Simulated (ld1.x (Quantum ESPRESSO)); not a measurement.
**Pseudopotential generation for Os: ultrasoft, LDA (PW92)**

Task: generate the file, and judge it by its errors in other configurations, its logarithmic derivatives, its ghosts and its cutoff.

Method: ld1.x (Quantum ESPRESSO) 7.5, LDA (PW92), scalar-relativistic.

### Step 1. Settings

Typed settings, in words:

* element: osmium (Os, Z = 76)
* type: ultrasoft
* frozen core: [Kr] 4d10 4f14
* valence charge: 16
* reference configuration: 5s2 5p6 5d6 6s2 6p0
* partial waves: 5s (bound): rcut 1.40, rcutus 1.80 bohr; 6s (bound): rcut 1.40, rcutus 1.80 bohr; 5p (bound): rcut 1.65, rcutus 2.00 bohr; 6p (bound, empty): rcut 1.65, rcutus 2.00 bohr; 5d (bound): rcut 1.65, rcutus 2.25 bohr; 5d channel at 0.05 Ry: rcut 1.65, rcutus 2.25 bohr
* local potential: all-electron potential smoothed inside 1.35 bohr (lloc = -1)
* core correction: not asked for
* augmentation charge: built from norm-conserving waves at rcut, not smoothed further

### Step 2. Generation

Input file Os.in:

```
 &input
   title='Os', zed=76., rel=1, dft='PW', iswitch=3,
   config='[Xe] 4f14 5d6 6s2 6p0',
   nld=3, rlderiv=2.45, eminld=-9.0, emaxld=5.0, deld=0.04
 /
 &inputp
   pseudotype=3, tm=.true., lloc=-1, rcloc=1.35,
   nlcc=.false.,
   file_pseudopw='Os.UPF', file_wfcaegen='ae.wfc', file_wfcncgen='nc.wfc', file_beta='beta', file_chi='chi', file_wfcusgen='us.wfc'
 /
6
5S  1  0   2.00   0.00  1.40  1.80  0.0
6S  2  0   2.00   0.00  1.40  1.80  0.0
5P  2  1   6.00   0.00  1.65  2.00  0.0
6P  3  1   0.00   0.00  1.65  2.00  0.0
5D  3  2   6.00   0.00  1.65  2.25  0.0
5D  3  2   0.00   0.05  1.65  2.25  0.0
 &test
   configts(1)='5s2 5p6 5d6 6s2 6p0'
 /
```

Started as:

```bash
$ ld1.x < Os.in > Os.out
```

What the program wrote to Os.out (without the banner and most projector matrices):

```text
     Program LD1 v.7.5
     --------------------------- All-electron run ----------------------------

     Os
     scalar relativistic calculation

     atomic number is 76.00
     dft =PW   lsd =0 sic =0 latt =0  beta=0.20 tr2=1.0E-14
     Exchange-correlation= PW
                           (   1   4   0   0   0   0   0)
     mesh =1275 r(mesh) =  98.91557 a.u. xmin = -7.00 dx = 0.01250
     1 Ry =  13.60569312 eV, c = 137.03599908

     n l     nl                  e(Ry)          e(Ha)          e(eV)
     1 0     1S 1( 2.00)     -5425.6566     -2712.8283    -73819.8188
     2 0     2S 1( 2.00)      -945.0196      -472.5098    -12857.6471
     2 1     2P 1( 6.00)      -823.1408      -411.5704    -11199.4012
     3 0     3S 1( 2.00)      -219.8873      -109.9436     -2991.7187
     3 1     3P 1( 6.00)      -184.1091       -92.0546     -2504.9323
     4 0     4S 1( 2.00)       -46.3538       -23.1769      -630.6758
     4 1     4P 1( 6.00)       -34.6153       -17.3076      -470.9645
     3 2     3D 1(10.00)      -144.0872       -72.0436     -1960.4056
     5 0     5S 1( 2.00)        -6.7499        -3.3750       -91.8377
     5 1     5P 1( 6.00)        -3.7524        -1.8762       -51.0547
     4 2     4D 1(10.00)       -20.0447       -10.0223      -272.7214
     4 3     4F 1(14.00)        -3.8436        -1.9218       -52.2952
     5 2     5D 1( 6.00)        -0.4749        -0.2375        -6.4616
     6 0     6S 1( 2.00)        -0.4688        -0.2344        -6.3789
     6 1     6P 1( 0.00)        -0.1024        -0.0512        -1.3928

     final scf error:  6.4E-15 reached in  31 iterations

     Etot =  -34488.030948 Ry,  -17244.015474 Ha, -469233.565489 eV

     Ekin =   38225.054921 Ry,   19112.527460 Ha,  520078.366860 eV
     Encl =  -85499.507597 Ry,  -42749.753799 Ha,-1163280.062536 eV
     Eh   =   13443.101133 Ry,    6721.550566 Ha,  182902.708633 eV
     Exc  =    -656.679404 Ry,    -328.339702 Ha,   -8934.578446 eV

     normalization and overlap integrals

     s(1S/1S) =  1.000000  <r> =   0.0177  <r2> =    0.0004  r(max) =   0.0110
     s(2S/2S) =  1.000000  <r> =   0.0749  <r2> =    0.0066  r(max) =   0.0636
     s(2P/2P) =  1.000000  <r> =   0.0673  <r2> =    0.0055  r(max) =   0.0520
     s(3S/3S) =  1.000000  <r> =   0.1940  <r2> =    0.0431  r(max) =   0.1794
     s(3P/3P) =  1.000000  <r> =   0.1947  <r2> =    0.0439  r(max) =   0.1772
     s(4S/4S) =  1.000000  <r> =   0.4321  <r2> =    0.2107  r(max) =   0.4042
     s(4P/4P) =  1.000000  <r> =   0.4597  <r2> =    0.2404  r(max) =   0.4250
     s(3D/3D) =  1.000000  <r> =   0.1763  <r2> =    0.0364  r(max) =   0.1450
     s(5S/5S) =  1.000000  <r> =   1.0049  <r2> =    1.1342  r(max) =   0.9110
     s(5P/5P) =  1.000000  <r> =   1.1689  <r2> =    1.5487  r(max) =   1.0323
     s(4D/4D) =  1.000000  <r> =   0.4893  <r2> =    0.2771  r(max) =   0.4357
     s(4F/4F) =  1.000000  <r> =   0.5565  <r2> =    0.3822  r(max) =   0.4042
     s(5D/5D) =  1.000000  <r> =   1.8167  <r2> =    3.9959  r(max) =   1.3590
     s(6S/6S) =  1.000000  <r> =   2.9635  <r2> =   10.0486  r(max) =   2.4763
     s(6P/6P) =  1.000000  <r> =   4.5319  <r2> =   24.2427  r(max) =   3.5140

     ------------------------ End of All-electron run ------------------------

     --------------------- Generating US pseudopotential ---------------------

      Generating local potential from pseudized AE potential:
      Matching radius rcloc =   1.3500

      Local pseudo, rcloc= 1.342 Estimated cut-off energy=    13.97 Ry

      Wfc   5S  rcut= 1.411  Using Troullier-Martins method
      Wfc-us  5S rcutus= 1.812  Estimated cut-off energy=    17.42 Ry

      Wfc   6S  rcut= 1.411  Using Troullier-Martins method
      Wfc-us  6S rcutus= 1.812  Estimated cut-off energy=    35.41 Ry

      Wfc   5P  rcut= 1.639  Using Troullier-Martins method
      Wfc-us  5P rcutus= 2.002  Estimated cut-off energy=    21.72 Ry

      Wfc   6P  rcut= 1.639  Using Troullier-Martins method
      Wfc-us  6P rcutus= 2.002  Estimated cut-off energy=    40.47 Ry

      Wfc   5D  rcut= 1.639  Using Troullier-Martins method
      Wfc-us  5D rcutus= 2.269  Estimated cut-off energy=    22.68 Ry

      Wfc   5D  rcut= 1.639  Using Troullier-Martins method
      Wfc-us  5D rcutus= 2.269  Estimated cut-off energy=    26.62 Ry

     ------------------- End of pseudopotential generation -------------------

     [... the all-electron block is printed once more ...]


     Computing logarithmic derivative in   2.46092
     Computing logarithmic derivative in   2.46092
     Computing the partial wave expansion
     R is outside the sphere for l=    0 j= 0.00
     R is outside the sphere for l=    0 j= 0.00
     R is outside the sphere for l=    1 j= 0.00
     R is outside the sphere for l=    1 j= 0.00
     R is outside the sphere for l=    2 j= 0.00
     R is outside the sphere for l=    2 j= 0.00

     ---------------------- Testing the pseudopotential ----------------------

     Os
     scalar relativistic calculation

     atomic number is 76.00   valence charge is 16.00
     dft =PW   lsd =0 sic =0 latt =0  beta=0.20 tr2=1.0E-14
     mesh =1275 r(mesh) =  98.91557 xmin = -7.00 dx = 0.01250

     n l     nl             e AE (Ry)        e PS (Ry)    De AE-PS (Ry)
     1 0     5S   1( 2.00)       -6.74995       -6.84674        0.09680  !
     2 1     5P   1( 6.00)       -3.75245       -3.84132        0.08887  !
     3 2     5D   1( 6.00)       -0.47492       -0.54632        0.07140  !
     2 0     6S   1( 2.00)       -0.46884       -0.39176       -0.07708  !
     3 1     6P   1( 0.00)       -0.10237       -0.08823       -0.01413  !

     eps = 2.1E-15  iter = 20

     Etot =  -34488.030948 Ry,  -17244.015474 Ha, -469233.565489 eV
     Etotps =  -183.068182 Ry,     -91.534091 Ha,   -2490.769506 eV

     Ekin =      42.627415 Ry,      21.313708 Ha,     579.975533 eV
     Encl =    -394.479095 Ry,    -197.239547 Ha,   -5367.161510 eV
     Ehrt =     147.877349 Ry,      73.938675 Ha,    2011.973831 eV
     Ecxc =     -18.010482 Ry,      -9.005241 Ha,    -245.045096 eV
     Epseu=      38.916631 Ry,      19.458315 Ha,     529.487735 eV

     ---------------------- End of pseudopotential test ----------------------
```

It took 3.1 s on 1 thread of Neoverse-V1, shared host. (Generation and the later configuration tests together.)

All-electron and pseudo partial waves u(r) = r·R(r), from the program's wave files:

| r (bohr) | 6s AE | 6s PS | 6p AE | 6p PS |
| --- | --- | --- | --- | --- |
| 0.113 | 0.0997 | 0.2632 | 0.0672 | 0.0264 |
| 0.225 | -0.0227 | 0.4950 | -0.0068 | 0.0993 |
| 0.338 | -0.1974 | 0.6743 | -0.1193 | 0.2056 |
| 0.450 | -0.0822 | 0.7814 | -0.0802 | 0.3229 |
| 0.563 | 0.1199 | 0.8112 | 0.0264 | 0.4305 |
| 0.675 | 0.2628 | 0.7671 | 0.1236 | 0.5069 |
| 0.788 | 0.3124 | 0.6605 | 0.1837 | 0.5400 |
| 0.900 | 0.2818 | 0.5119 | 0.2033 | 0.5245 |
| 1.013 | 0.1972 | 0.3392 | 0.1901 | 0.4642 |
| 1.125 | 0.0853 | 0.1645 | 0.1541 | 0.3714 |
| 1.238 | -0.0373 | -0.0003 | 0.1034 | 0.2592 |
| 1.350 | -0.1562 | -0.1434 | 0.0457 | 0.1448 |
| 1.463 | -0.2662 | -0.2644 | -0.0152 | 0.0381 |
| 1.575 | -0.3617 | -0.3625 | -0.0750 | -0.0520 |
| 1.688 | -0.4429 | -0.4433 | -0.1327 | -0.1259 |
| 1.800 | -0.5086 | -0.5086 | -0.1860 | -0.1850 |
| 1.913 | -0.5608 | -0.5608 | -0.2352 | -0.2352 |
| 2.025 | -0.5998 | -0.5998 | -0.2793 | -0.2793 |
| 2.138 | -0.6278 | -0.6278 | -0.3188 | -0.3188 |
| 2.250 | -0.6458 | -0.6458 | -0.3534 | -0.3534 |
| 2.363 | -0.6555 | -0.6555 | -0.3838 | -0.3838 |
| 2.475 | -0.6582 | -0.6582 | -0.4099 | -0.4099 |
| 2.588 | -0.6550 | -0.6550 | -0.4322 | -0.4322 |
| 2.700 | -0.6470 | -0.6470 | -0.4508 | -0.4508 |
| 2.813 | -0.6349 | -0.6349 | -0.4663 | -0.4663 |
| 2.925 | -0.6198 | -0.6198 | -0.4787 | -0.4787 |

[end of part 1 of 2]
